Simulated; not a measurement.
I need a rigid scan of one bond length of CH3BBrCl, SMILES CB(Cl)Br. Use the DFT code, driven from Python. Level of theory (for the species named): r2SCAN, def2-SVP basis, multiplicity 1.

```xyz
7

C     0.0731    0.7441    0.0335
B    -0.0118   -0.8003   -0.0012
Cl    1.1283   -1.7668    1.0307
Br   -1.2491   -1.7406   -1.1703
H     0.8129    1.1361    0.7023
H     0.2424    1.1836   -0.9993
H    -0.9345    1.1760    0.3585
```

`scan_ch3bbrcl.py`:
```python
import dft as az
import numpy as np

mol = (
    az.Crystal.molecule()
    .atom("C", [0.0731, 0.7441, 0.0335])
    .atom("B", [-0.0118, -0.8003, -0.0012])
    .atom("Cl", [1.1283, -1.7668, 1.0307])
    .atom("Br", [-1.2491, -1.7406, -1.1703])
    .atom("H", [0.8129, 1.1361, 0.7023])
    .atom("H", [0.2424, 1.1836, -0.9993])
    .atom("H", [-0.9345, 1.176, 0.3585])
)

symbols = [site.symbol for site in mol.cartesian_sites]
start = np.array([site.position_ang for site in mol.cartesian_sites])
axis = (start[6] - start[0]) / np.linalg.norm(start[6] - start[0])
moving = [6]
lengths, energies = [1.006, 1.052, 1.098, 1.143, 1.189, 1.235, 1.281, 1.349], []
for length in lengths:
    xyz = start.copy()
    xyz[moving] += (length - np.linalg.norm(start[6] - start[0])) * axis
    point = az.Crystal.molecule()
    for symbol, place in zip(symbols, xyz):
        point = point.atom(symbol, place.tolist())
    calc = point.calculation()
    calc = calc.basis(gaussian="def2-SVP").functional("r2SCAN")
    report = calc.run().report
    energies.append(report["free_energy_ev"])
    print(f"r = {length:6.3f} A  E = {energies[-1]:.5f} eV  <S^2> = {abs(report['mean_field']['state']['spin_squared']):.3f}")

fit = np.polynomial.Polynomial.fit(lengths, np.array(energies) - min(energies), 4).convert()
roots = [r.real for r in fit.deriv().roots() if abs(r.imag) < 1e-9 and fit.deriv(2)(r.real) > 0]
r_e = min(roots, key=lambda r: abs(r - lengths[int(np.argmin(energies))]))
print(f"minimum of the fit at {r_e:.4f} A, force constant {fit.deriv(2)(r_e):.2f} eV/A^2")
```

```console
$ python scan_ch3bbrcl.py
r =  1.006 A  E = -84317.62245 eV  <S^2> = 0.000
r =  1.052 A  E = -84317.76789 eV  <S^2> = 0.000
r =  1.098 A  E = -84317.81955 eV  <S^2> = 0.000
r =  1.143 A  E = -84317.80008 eV  <S^2> = 0.000
r =  1.189 A  E = -84317.72538 eV  <S^2> = 0.000
r =  1.235 A  E = -84317.60869 eV  <S^2> = 0.000
r =  1.281 A  E = -84317.46067 eV  <S^2> = 0.000
r =  1.349 A  E = -84317.20184 eV  <S^2> = 0.000
minimum of the fit at 1.1062 A, force constant 32.66 eV/A^2
```

Total energies depend on the basis set; only differences at equal settings carry meaning. The rest of the molecule is held rigid at a force-field or estimated start geometry, and the basis set is modest; single-reference methods fail as a bond breaks. The orbitals are restricted, so S² is zero by construction. It ran for 20 s on 1 thread of Intel(R) Xeon(R) Processor @ 2.30GHz, with other jobs on the host, peak memory 0.25 GiB.
